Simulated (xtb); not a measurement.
# C2H5GaOS (SMILES C1C[S][GaH][O]1) at GFN2-xTB

Aim: the energy change on altering one bond length of C2H5GaOS at GFN2-xTB, from 2 runs. 

Program for the calculation: xtb 6.7.1.

19 further runs of the same task are left out: 19 set aside as unsound or not needed.

### 1 The structure to begin with

C2H5GaOS: 10 atoms, total charge 0, spin state singlet. SMILES: `C1C[S][GaH][O]1`. Geometry: a GFN2-xTB relaxation, a rough one for these elements and not checked as a minimum. This is one conformer, not always the lowest.

Bond lengths: C1–C2 1.538 Å, C2–S3 1.843 Å, S3–Ga4 2.236 Å, C1–O5 1.406 Å, Ga4–O5 1.786 Å, C1–H6 1.097 Å, C1–H7 1.097 Å, C2–H8 1.088 Å, C2–H9 1.091 Å, Ga4–H10 1.542 Å. Some angles: C1–C2–S3 112.1°, C2–C1–O5 112.6°, C2–S3–Ga4 88.5°, S3–Ga4–O5 96.9°, C1–O5–Ga4 114.7°, C1–C2–H8 110.7°, C1–C2–H9 110.3°, S3–C2–H8 106.8°, S3–C2–H9 107.2°, C2–C1–H6 107.9°.

### 2 Energy and gradient at GFN2-xTB

mol.xyz reads:

```xyz
10

C     -0.68676     0.63165     0.37578
C     -0.33302    -0.82165     0.73202
S      1.42904    -1.21838     0.36344
Ga     1.32299     0.19507    -1.36622
O     -0.18728     1.01586    -0.88121
H     -1.78018     0.71719     0.35636
H     -0.29582     1.30262     1.15119
H     -0.48052    -1.00301     1.79438
H     -0.94795    -1.51307     0.15341
H      1.95948     0.69373    -2.67916
```

On the command line:

```bash
$ xtb mol.xyz --grad --gfn2 --json --chrg 0 -u 0 > run.log 2> xtb.err
```

Output:

```text
* xtb version 6.7.1
[...]
          :  # basis functions                  37          :
[...]
          :  # electrons                        28          :
[...]
          :  Hamiltonian                  GFN2-xTB          :
[...]
          :  net charge                          0          :
          :  unpaired electrons                  0          :
[...]
   *** convergence criteria satisfied after 12 iterations ***
[...]
         ::                     SUMMARY                     ::
         :::::::::::::::::::::::::::::::::::::::::::::::::::::
         :: total energy             -15.381876558838 Eh    ::
         :: gradient norm              0.000547185364 Eh/a0 ::
         :: HOMO-LUMO gap              3.260783202752 eV    ::
         ::.................................................::
         :: SCC energy               -15.486122192184 Eh    ::
         :: -> isotropic ES            0.043784618413 Eh    ::
         :: -> anisotropic ES          0.001090484228 Eh    ::
         :: -> anisotropic XC          0.004743522706 Eh    ::
         :: -> dispersion             -0.006965276003 Eh    ::
         :: repulsion energy           0.104245633346 Eh    ::
         :: add. restraining           0.000000000000 Eh    ::
         :: total charge               0.000000000000 e     ::
         :::::::::::::::::::::::::::::::::::::::::::::::::::::
[...]
        14        2.0000           -0.3892394             -10.5917 (HOMO)
        15                         -0.2694078              -7.3310 (LUMO)
[...]
     #   Z          covCN         q      C6AA      α(0)
     1   6 C        3.863     0.098    18.933     6.188
     2   6 C        3.842    -0.020    20.899     6.503
     3  16 S        1.850    -0.165   148.021    20.477
     4  31 Ga       2.748     0.240   212.645    32.702
     5   8 O        1.606    -0.379    20.478     6.107
     6   1 H        0.924     0.048     2.343     2.394
     7   1 H        0.924     0.043     2.413     2.429
     8   1 H        0.925     0.067     2.114     2.274
     9   1 H        0.924     0.063     2.161     2.299
    10   1 H        0.908     0.005     2.981     2.701
[...]
     #   Z sym  total        # sym  WBO       # sym  WBO       # sym  WBO
 ---------------------------------------------------------------------------
     1   6 C    3.961 --     5 O    0.988     2 C    0.983     7 H    0.966
                             6 H    0.959
     2   6 C    3.975 --     1 C    0.983     8 H    0.975     9 H    0.969
                             3 S    0.968
     3  16 S    2.344 --     4 Ga   1.070     2 C    0.968    10 H    0.179
     4  31 Ga   3.029 --     5 O    1.082     3 S    1.070    10 H    0.743
     5   8 O    2.277 --     4 Ga   1.082     1 C    0.988
     6   1 H    0.998 --     1 C    0.959
     7   1 H    0.998 --     1 C    0.966
     8   1 H    0.994 --     2 C    0.975
     9   1 H    0.996 --     2 C    0.969
    10   1 H    0.998 --     4 Ga   0.743     3 S    0.179
 ---------------------------------------------------------------------------
[...]
molecular dipole:
                 x           y           z       tot (Debye)
 q only:       -0.169      -0.244       0.288
   full:       -0.247      -0.024      -0.017       0.632
molecular quadrupole (traceless):
[...]
          | TOTAL ENERGY              -15.381876558838 Eh   |
          | GRADIENT NORM               0.000547185364 Eh/α |
          | HOMO-LUMO GAP               3.260783202752 eV   |
           -------------------------------------------------
[...]
```

Standard error:

```text
normal termination of xtb
```

Run time: 0.046 s. Hardware: 1 thread of Intel Xeon Platinum 8259CL at 2.50GHz (Skylake/Cascade Lake), shared host.

### 3 The distorted shape

input.inp reads:

```
$chrg 0
$spin 0
$end
```

struc.xyz reads:

```xyz
10

C     -0.99950     0.09489    -0.24453
C     -0.64576    -1.35841     0.11171
S      1.11630    -1.75514    -0.25687
Ga     1.01025    -0.34169    -1.98653
O     -0.50002     0.47910    -1.50152
H     -2.09292     0.18043    -0.26395
H     -0.29582     1.30262     1.15119
H     -0.79326    -1.53977     1.17407
H     -1.26069    -2.04983    -0.46690
H      1.64674     0.15697    -3.29947
```

On the command line:

```bash
$ xtb struc.xyz --input input.inp --grad --gfn 2 --parallel 1 > struc.out 2> xtb.err
```

Output (excerpt; [...] marks lines left out):

```text
* xtb version 6.7.1
[...]
          :  # basis functions                  37          :
[...]
          :  # electrons                        28          :
[...]
          :  Hamiltonian                  GFN2-xTB          :
[...]
          :  net charge                          0          :
          :  unpaired electrons                  0          :
[...]
   *** convergence criteria satisfied after 13 iterations ***
[...]
         ::                     SUMMARY                     ::
         :::::::::::::::::::::::::::::::::::::::::::::::::::::
         :: total energy             -15.280283894553 Eh    ::
         :: gradient norm              0.076324113902 Eh/a0 ::
         :: HOMO-LUMO gap              2.673592593299 eV    ::
         ::.................................................::
         :: SCC energy               -15.368555101508 Eh    ::
         :: -> isotropic ES            0.042802145724 Eh    ::
         :: -> anisotropic ES          0.000371694907 Eh    ::
         :: -> anisotropic XC          0.006768274801 Eh    ::
         :: -> dispersion             -0.007849153078 Eh    ::
         :: repulsion energy           0.088271206955 Eh    ::
         :: add. restraining           0.000000000000 Eh    ::
         :: total charge               0.000000000000 e     ::
         :::::::::::::::::::::::::::::::::::::::::::::::::::::
[...]
        14        2.0000           -0.3908776             -10.6363 (HOMO)
        15                         -0.2926249              -7.9627 (LUMO)
[...]
molecular dipole:
                 x           y           z       tot (Debye)
 q only:       -0.241      -0.688      -0.134
   full:       -0.287      -0.429      -0.510       1.844
molecular quadrupole (traceless):
[...]
          | TOTAL ENERGY              -15.280283894553 Eh   |
          | GRADIENT NORM               0.076324113902 Eh/α |
          | HOMO-LUMO GAP               2.673592593299 eV   |
           -------------------------------------------------
[...]
```

Standard error:

```text
normal termination of xtb
```

Run time: 0.046 s. Hardware: 1 thread of Intel Xeon Platinum 8259CL at 2.50GHz (Skylake/Cascade Lake), shared host.

### 4 Summary of results

Level: GFN2-xTB.

| quantity | value |
| --- | --- |
| first shape: total energy | -15.38188 Eh |
| first shape: dipole moment | 0.63 D |
| first shape: HOMO energy | -10.59 eV |
| first shape: LUMO energy | -7.33 eV |
| first shape: HOMO–LUMO gap | 3.26 eV |
| first shape: dispersion energy | -18.29 kJ/mol |
| first shape: largest force on an atom | 0.014 eV/Å |
| first shape: mean polarisability (D4 model) | 84.1 bohr³ |
| distorted shape: total energy | -15.28028 Eh |
| distorted shape: dipole moment | 1.84 D |
| distorted shape: HOMO energy | -10.64 eV |
| distorted shape: LUMO energy | -7.96 eV |
| distorted shape: HOMO–LUMO gap | 2.67 eV |
| distorted shape: dispersion energy | -20.61 kJ/mol |
| distorted shape: largest force on an atom | 3.076 eV/Å |
| distorted shape: mean polarisability (D4 model) | 90.0 bohr³ |
| energy change with the C1–H7 bond stretched from 1.097 to 1.975 Å | 2.764 eV |

**Reading.** With the C1–H7 bond stretched from 1.097 to 1.975 Å the energy rises by 2.76 eV (64 kcal/mol). Mulliken charges (distorted shape) run from -0.35 on O5 to +0.24 on Ga4.
